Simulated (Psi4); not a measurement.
**One shape, several levels: CaI (SMILES [Ca][I])**

We compute a comparison of 6 runs (UHF/STO-3G, HF/def2-TZVPPD, UPBE0/def2-SVP, UTPSS/def2-TZVP, ULRC-wPBEh/def2-TZVPD, UCCSD(T)/LANL2DZ) of CaI. 

The calculation is run with Psi4 1.11.

## (1) The structure to begin with

CaI: 2 atoms, total charge 0, spin state doublet. As SMILES, `[Ca][I]`. Geometry: a GFN2-xTB relaxation, a rough one for these elements and not checked as a minimum.

Bond lengths: Ca1–I2 2.927 Å.

## (2) Energy and gradient at UHF/STO-3G (run 1)

Contents of job.json:

```json
{
  "schema_name": "qcschema_input",
  "schema_version": 1,
  "molecule": {
    "schema_name": "qcschema_molecule",
    "schema_version": 2,
    "symbols": ["Ca", "I"],
    "geometry": [0.0, 0.0, 0.0, 0.0, 0.0, 5.53160631],
    "molecular_charge": 0,
    "molecular_multiplicity": 2,
    "fix_symmetry": "c1"
  },
  "driver": "gradient",
  "model": {
    "method": "scf",
    "basis": "STO-3G"
  },
  "keywords": {
    "reference": "uhf",
    "puream": true,
    "e_convergence": 1e-09,
    "d_convergence": 1e-08,
    "scf_type": "pk",
    "maxiter": 200,
    "scf_properties": ["LOWDIN_CHARGES", "QUADRUPOLE", "WIBERG_LOWDIN_INDICES"]
  }
}
```

Started as:

```
$ psi4 --qcschema job.json -n 1 --memory 1600MB
```

stdout:

```text
Psi4 1.11 release

gradient() will perform analytic gradient computation.

   => Loading Basis Set <=

    Name: STO-3G
    Role: ORBITAL
    Keyword: BASIS

         ---------------------------------------------------------
                                   SCF
                              UHF Reference
                        1 Threads,   1525 MiB Core
         ---------------------------------------------------------

  ==> Geometry <==

    Molecular point group: c1
    Full point group: C_inf_v

[... 87 lines left out ...]
   @UHF iter   1: -7520.69269905863439   -1.47201e+00   3.23837e-03 DIIS/ADIIS
[... 5 lines left out ...]
   @UHF iter   7: -7520.73825527014833   -3.91456e-07   1.23090e-06 DIIS
[... 8 lines left out ...]
   @S^2 Expected:                7.500000000E-01
[... 44 lines left out ...]
    Nuclear Repulsion Energy =            191.6260739821160541
[... 27 lines left out ...]
 Dipole Z            :         11.9382893          -13.9252982           -1.9870088
[... 80 lines left out ...]
  ==> DirectJKGrad: Integral-Direct SCF Gradients <==

    Gradient:                    1
    J tasked:                  Yes
    K tasked:                  Yes
    wK tasked:                  No
    Integrals threads:           1
    Schwarz Cutoff:          1E-12

  -Total Gradient:
     Atom            X                  Y                   Z
    ------   -----------------  -----------------  -----------------
       1        0.000000000000     0.000000000000     0.004895070459
       2       -0.000000000000    -0.000000000000    -0.004895070349

	total time  =          1 seconds =       0.02 minutes

    Psi4 run time: 0:00:02.97
```

The result, in JSON:

```text
{
 "driver": "gradient",
 "model": {
  "method": "scf",
  "basis": "STO-3G"
 },
 "success": true,
 "return_result": [2.656450255970949e-16, 1.3809572772916054e-16, 0.004895070458905415, -2.6564502560872057e-16, -1.3809572773038327e-16, -0.004895070349460434],
 "properties": {
  "calcinfo_nbasis": 40,
  "calcinfo_nmo": 40,
  "calcinfo_nalpha": 37,
  "calcinfo_nbeta": 36,
  "calcinfo_natom": 2,
  "nuclear_repulsion_energy": 191.62607398211605,
  "return_energy": -7520.738255277413,
  "return_gradient": [2.656450255970949e-16, 1.3809572772916054e-16, 0.004895070458905415, -2.6564502560872057e-16, -1.3809572773038327e-16, -0.004895070349460434],
  "scf_one_electron_energy": -10748.880758801475,
  "scf_two_electron_energy": 3036.516429541946,
  "scf_dipole_moment": [2.9243439403554345e-14, -2.4915651461621002e-14, -1.987008840793818],
  "scf_total_energy": -7520.738255277413,
  "scf_total_gradient": [2.656450255970949e-16, 1.3809572772916054e-16, 0.004895070458905415, -2.6564502560872057e-16, -1.3809572773038327e-16, -0.004895070349460434],
  "scf_iterations": 10
 }
}
```

It took 6.3 s on 1 thread of AMD EPYC 7R43 (Zen 3), shared host; peak memory 0.18 GiB.

## (3) A single-point energy at HF/def2-TZVPPD (Cholesky decomposition, core potential) (run 2)

Contents of cai.dat:

```
memory 1.6 GB

molecule system {
  0 2
  Ca     0.000000     0.000000     0.000000
  I      0.000000     0.000000     2.927200
  symmetry c1
}

set reference cuhf
set scf_type cd

energy('hf/def2-TZVPPD')
print_variables()
```

Started as:

```
$ psi4 -n 1 cai.dat cai.out
```

cai.out:

```text
Psi4 1.11 release

   => Loading Basis Set <=

    Name: DEF2-TZVPPD
    Role: ORBITAL
    Keyword: BASIS

    !!!  WARNING: ECP capability is in beta. Please check occupations closely.  !!!

         ---------------------------------------------------------
                                   SCF
                             CUHF Reference
                        1 Threads,   1525 MiB Core
         ---------------------------------------------------------

  ==> Geometry <==

[... 86 lines left out ...]
   @CUHF iter   2:  -973.27013757410271   -3.03271e-01   6.94916e-03 ADIIS/DIIS
[... 5 lines left out ...]
   @CUHF iter   8:  -973.50511231427720   -5.24881e-05   1.24496e-05 DIIS
[... 8 lines left out ...]
  @S^2 Expected:               0.75000
[... 53 lines left out ...]
    Two-Electron Energy =                 562.0193040494898469
[... 39 lines left out ...]
  "SCF TOTAL ENERGY"         =>    -973.505124642568
[... 2 lines left out ...]
  Array Variable Map:
  ----------------------------------------------------------------------------
  "CURRENT DIPOLE"           =>       0.000090672508 ... -1.864019103991 1 by 3
  "SCF DIPOLE"               =>       0.000090672508 ... -1.864019103991 1 by 3
  "SCF TOTAL ENERGIES"       =>    -970.534747851179 ... -973.505124642568 1 by 12

    Psi4 run time: 0:00:09.48
```

Run time: 12 s. Hardware: 1 thread of AMD EPYC 7R43 (Zen 3), shared host; peak memory 0.25 GiB.

Runs 3 to 5 aren't shown in full; the table further down has their settings and results.

## (4) A single-point energy at UCCSD(T)/LANL2DZ (density fitting, core potential, Cartesian functions) (run 6)

Contents of job.py:

```python
import psi4

psi4.set_memory(1600000000)
psi4.set_num_threads(1)
psi4.set_output_file('run.log', False)

molecule = psi4.geometry("""
0 2
Ca     0.000000     0.000000     0.000000
I      0.000000     0.000000     2.927200
""")

psi4.set_options({
    'basis': 'LANL2DZ',
    'reference': 'uhf',
    'scf_type': 'df',
    'num_frozen_docc': 0,
})

E = psi4.energy("ccsd(t)")
print(f'ccsd(t) energy: {E:.10f} Eh')
```

Started as:

```
$ python job.py
```

run.log:

```text
INFO     [psi4.driver.task_planner:259] PLANNING Atomic:  keywords={'NUM_FROZEN_DOCC': 0, 'REFERENCE': 'UHF', 'SCF_TYPE': 'DF', 'function_kwargs': {}}
INFO     [psi4.driver.driver:531] Compute energy(): method=ccsd(t), basis=lanl2dz, molecule=default, nre=191.62607382830006

    h
    h
    h

    -----------------------------------------------------------------------

[... 134 lines left out ...]
   @DF-UHF iter   5:   -47.44589461312302   -3.63970e-05   8.74243e-05 DIIS
[... 13 lines left out ...]
   @S   Expected:                5.000000000E-01
[... 92 lines left out ...]
 OEINTS: Overlap, kinetic, potential, dipole, and quadrupole integrals
[... 166 lines left out ...]
    E_Convergence   =     1.0e-06
[... 103 lines left out ...]
      * CCSD total energy                     =  -47.470811803236522
[... 16 lines left out ...]
    Number of ijk index combinations:
    Spin Case AAA:                                  84
    Spin Case BBB:                                  56
    Spin Case AAB:                                 288
    Spin Case ABB:                                 252
    AAA (T) energy                             =   -0.000012888148160
    BBB (T) energy                             =   -0.000007828508991
    AAB (T) energy                             =   -0.000302754087833
    ABB (T) energy                             =   -0.000215620279128
    (T) energy                                   =   -0.000539091024112
      * CCSD(T) total energy                     =  -47.471350894260631
```

Standard output:

```text
ccsd(t) energy: -47.4713508943 Eh
```

Wall time 9.6 s (1 thread of AMD EPYC 7R43 (Zen 3), shared host); peak memory 0.2 GiB.

## (5) The series

```csv
run,level,task,integrals,integral approximation,energy (Eh),dipole moment (D),HOMO energy (eV),LUMO energy (eV),wall time
1,UHF/STO-3G,gradient,pk,none,-7520.738255,5.05,-4.88,2.68,6.3 s
2,"HF/def2-TZVPPD (Cholesky decomposition, core potential)",energy,cd,Cholesky,-973.505125,4.74,-6.19,-0.19,12 s
3,UPBE0/def2-SVP (core potential),energy,pk,none,-975.091670,5.24,-4.61,-2.43,11 s
4,UTPSS/def2-TZVP (core potential),gradient,pk,none,-975.258004,4.46,-3.95,-3.58,53 s
5,"ULRC-wPBEh/def2-TZVPD (density fitting, core potential)",properties,df,program's default,-975.198360,4.70,-6.21,-1.12,15 s
6,"UCCSD(T)/LANL2DZ (density fitting, core potential, Cartesian functions)",energy,df,program's default,-47.471351,–,-6.55,-0.37,9.6 s
```

## (6) Results

| quantity | value |
| --- | --- |
| run 6: total energy | -47.47135 Eh |
| run 6: HOMO energy (Hartree–Fock orbitals) (highest over α and β) | -6.55 eV |
| run 6: LUMO energy (Hartree–Fock orbitals) (lowest over α and β) | -0.37 eV |
| run 6: correlation energy | -25.4 mEh |
| run 6: (T) correction | -0.54 mEh |
| run 6: ⟨S²⟩ | 0.751 |
| run 6: T1 diagnostic | 0.015 |

What this shows: Among the runs that give it from their own density at one geometry, the dipole moment runs from 4.46 D (UTPSS/def2-TZVP) to 5.24 D (UPBE0/def2-SVP). Basis or surroundings differ between these two runs. Totals of different functionals can't be ranked against each other. All runs together took 1.8 min, the longest 53 s.
